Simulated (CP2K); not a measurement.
# SiCNCl2F (SMILES N#C[Si](F)(Cl)Cl): PM6

What is the energy change on altering one bond length of SiCNCl2F at PM6? 

The results are computed with CP2K 2026.2.

10 further runs of the same task are left out: 5 that didn't finish, 5 set aside as unsound or not needed. Runs told in other sessions of the task aren't counted.

### 1 Starting point

The species is SiCNCl2F (6 atoms), meant as a singlet with charge 0. SMILES: `N#C[Si](F)(Cl)Cl`. Geometry: relaxed at PBE0-D4/def2-TZVP.

Bond lengths: N1–C2 1.151 Å, C2–Si3 1.830 Å, Si3–F4 1.572 Å, Si3–Cl5 2.006 Å, Si3–Cl6 2.006 Å. Angles: N1–C2–Si3 179.1°, C2–Si3–F4 107.4°, C2–Si3–Cl5 109.0°, C2–Si3–Cl6 109.0°, F4–Si3–Cl5 109.6°, F4–Si3–Cl6 109.6°, Cl5–Si3–Cl6 112.0°.

### 2 The energy at PM6

Input file mol.inp:

```
&FORCE_EVAL
 METHOD Quickstep
 &DFT
  CHARGE 0
  MULTIPLICITY 1
  &QS
   METHOD PM6
   EPS_DEFAULT 1.0E-10
   &SE
    &COULOMB
     CUTOFF [angstrom] 50
     RC_RANGE [angstrom] 0
    &END
    &EXCHANGE
     CUTOFF [angstrom] 50
     RC_RANGE [angstrom] 0
    &END
   &END
  &END
  &POISSON
   PERIODIC NONE
   POISSON_SOLVER ANALYTIC
  &END
  &SCF
   SCF_GUESS ATOMIC
   EPS_SCF 1.0E-06
   MAX_SCF 100
   ADDED_MOS 4
   &DIAGONALIZATION
    ALGORITHM STANDARD
   &END
   &MIXING
    METHOD DIRECT_P_MIXING
    ALPHA 0.4
   &END
  &END
  &PRINT
   &MOMENTS
    PERIODIC F
    REFERENCE COM
    MAX_MOMENT 1
   &END
   &MO ON
    ENERGIES T
    OCCUPATION_NUMBERS T
    NDIGITS 6
    &EACH
     QS_SCF 0
    &END
    ADD_LAST NUMERIC
   &END
   &HIRSHFELD OFF
   &END
  &END
 &END
 &SUBSYS
  &CELL
   ABC [angstrom] 15.2 14.8 14.9
   PERIODIC NONE
  &END
  &COORD
   N      9.212050     5.982150     8.913350
   C      8.382550     6.579850     8.385050
   Si     7.077550     7.553450     7.549750
   F      5.987950     6.541250     7.040350
   Cl     7.882350     8.520250     5.986650
   Cl     6.256350     8.817850     8.873450
  &END
 &END
&END

&GLOBAL
 PROJECT mol
 RUN_TYPE ENERGY
 PRINT_LEVEL MEDIUM
&END
```

Command:

```
$ OMP_NUM_THREADS=1 cp2k.psmp -i mol.inp -o mol.out
```

The program printed:

```text
CP2K| version string:                                       CP2K version 2026.2
[...]
 GLOBAL| Method name                                                        CP2K
[...]
 GLOBAL| Run type                                                         ENERGY
[...]
                             - Atoms:                                          6
[...]
                             - Spherical basis functions:                     39
[...]
 Number of electrons:                                                         34
[...]
     1 P_Mix/Diag. 0.40E+00    0.0     0.65345162       -44.9875643861 -4.50E+01
[...]
    16 DIIS/Diag.  0.21E-06    0.0     0.00000059       -49.9574730301 -6.87E-12
  *** SCF run converged in    16 steps ***
  Core-core repulsion energy [eV]:                           2207.30492678109522
  Core Hamiltonian energy [eV]:                             -2207.69811235809448
  Two-electron integral energy [eV]:                        -2718.03757909837395
  Electronic energy [eV]:                                   -3566.71690190728123
  Total energy [eV]:                                        -1359.41197512618623
  Atomic reference energy [eV]:                              1352.90189589203919
  Heat of formation [kcal/mol]:                              -150.12600546295604
[...]
 SE_DIPOLE| Moment [Debye]          1.31273563      -1.77890884       0.92127613
 SE_DIPOLE| Derivative [a.u.]       0.00000000       0.00000000       0.00000000
 ENERGY| Total FORCE_EVAL ( QS ) energy [hartree]            -49.957473030121186
[...]
```

It took 0.96 s on 1 thread of AMD EPYC 7R32 (Zen 2), shared host; peak memory 0.19 GiB.

### 3 The distorted shape at the same level

Input file mol.inp:

```
&GLOBAL
   PROJECT mol
   RUN_TYPE ENERGY
   PRINT_LEVEL MEDIUM
&END GLOBAL

&FORCE_EVAL
   METHOD QS
   &DFT
      CHARGE 0
      MULTIPLICITY 1
      ! Quickstep
      &QS
         METHOD PM6
         EPS_DEFAULT 1.0E-10
         &SE
            &COULOMB
               CUTOFF [angstrom] 50
               RC_RANGE [angstrom] 0
            &END COULOMB
            &EXCHANGE
               CUTOFF [angstrom] 50
               RC_RANGE [angstrom] 0
            &END EXCHANGE
         &END SE
      &END QS
      ! no periodic images
      &POISSON
         PERIODIC NONE
         POISSON_SOLVER ANALYTIC
      &END POISSON
      ! SCF settings
      &SCF
         SCF_GUESS ATOMIC
         EPS_SCF 1.0E-06
         MAX_SCF 100
         ADDED_MOS 4
         &DIAGONALIZATION
            ALGORITHM STANDARD
         &END DIAGONALIZATION
         &MIXING
            METHOD DIRECT_P_MIXING
            ALPHA 0.4
         &END MIXING
      &END SCF
      ! extra output
      &PRINT
         &MOMENTS
            PERIODIC F
            REFERENCE COM
            MAX_MOMENT 1
         &END MOMENTS
         &MO ON
            ENERGIES T
            OCCUPATION_NUMBERS T
            NDIGITS 6
            &EACH
               QS_SCF 0
            &END EACH
            ADD_LAST NUMERIC
         &END MO
         &HIRSHFELD OFF
         &END HIRSHFELD
      &END PRINT
   &END DFT
   &SUBSYS
      ! vacuum box
      &CELL
         ABC [angstrom] 15.2 15.3 16.2
         PERIODIC NONE
      &END CELL
      &COORD
         N      9.212050     5.994240    10.188574
         C      8.382550     6.591940     9.660274
         Si     7.077550     7.565540     8.824974
         F      5.987950     6.553340     8.315574
         Cl     8.526174     9.305760     6.011426
         Cl     6.256350     8.829940    10.148674
      &END COORD
   &END SUBSYS
&END FORCE_EVAL
```

Command:

```
$ OMP_NUM_THREADS=1 cp2k.psmp -i mol.inp > mol.out 2>&1
```

The program printed:

```text
CP2K| version string:                                       CP2K version 2026.2
[...]
 GLOBAL| Method name                                                        CP2K
[...]
 GLOBAL| Run type                                                         ENERGY
[...]
                             - Atoms:                                          6
[...]
                             - Spherical basis functions:                     39
[...]
 Number of electrons:                                                         34
[...]
     1 P_Mix/Diag. 0.40E+00    0.0     0.79689140       -45.1435426914 -4.51E+01
[...]
    21 DIIS/Diag.  0.55E-07    0.0     0.00000064       -49.7936317021 -1.79E-12
  *** SCF run converged in    21 steps ***
  Core-core repulsion energy [eV]:                           1975.84829146431412
  Core Hamiltonian energy [eV]:                             -2212.33089589786960
  Two-electron integral energy [eV]:                        -2236.94204284824764
  Electronic energy [eV]:                                   -3330.80191732199364
  Total energy [eV]:                                        -1354.95362585767953
  Atomic reference energy [eV]:                              1352.90189589203919
  Heat of formation [kcal/mol]:                               -47.31402075947075
[...]
 SE_DIPOLE| Moment [Debye]          5.10394176       3.15725553      -7.65903994
 SE_DIPOLE| Derivative [a.u.]       0.00000000       0.00000000       0.00000000
 ENERGY| Total FORCE_EVAL ( QS ) energy [hartree]            -49.793631702094331
[...]
```

Wall time 0.98 s (1 thread of AMD EPYC 7R32 (Zen 2), shared host); peak memory 0.19 GiB.

### 4 What came out

At PM6:

| quantity | value |
| --- | --- |
| first shape: total energy | -49.95747 Eh |
| first shape: dipole moment | 2.40 D |
| first shape: HOMO energy | -11.98 eV |
| first shape: LUMO energy | -0.99 eV |
| first shape: HOMO–LUMO gap | 11.00 eV |
| first shape: heat of formation | -150.1 kcal/mol |
| distorted shape: total energy | -49.79363 Eh |
| distorted shape: dipole moment | 9.73 D |
| distorted shape: HOMO energy | -9.05 eV |
| distorted shape: LUMO energy | -3.69 eV |
| distorted shape: HOMO–LUMO gap | 5.35 eV |
| distorted shape: heat of formation | -47.3 kcal/mol |
| energy change with the Si3–Cl5 bond stretched from 2.006 to 3.611 Å | 4.458 eV |

**Reading.** One bond (distorted shape) is far stretched, which a spin-restricted single reference describes badly. With the Si3–Cl5 bond stretched from 2.006 to 3.611 Å the energy rises by 4.46 eV (103 kcal/mol). The first shape isn't relaxed at this level, so the change isn't measured from a minimum. A restricted reference can't describe the breaking bond well at this length.
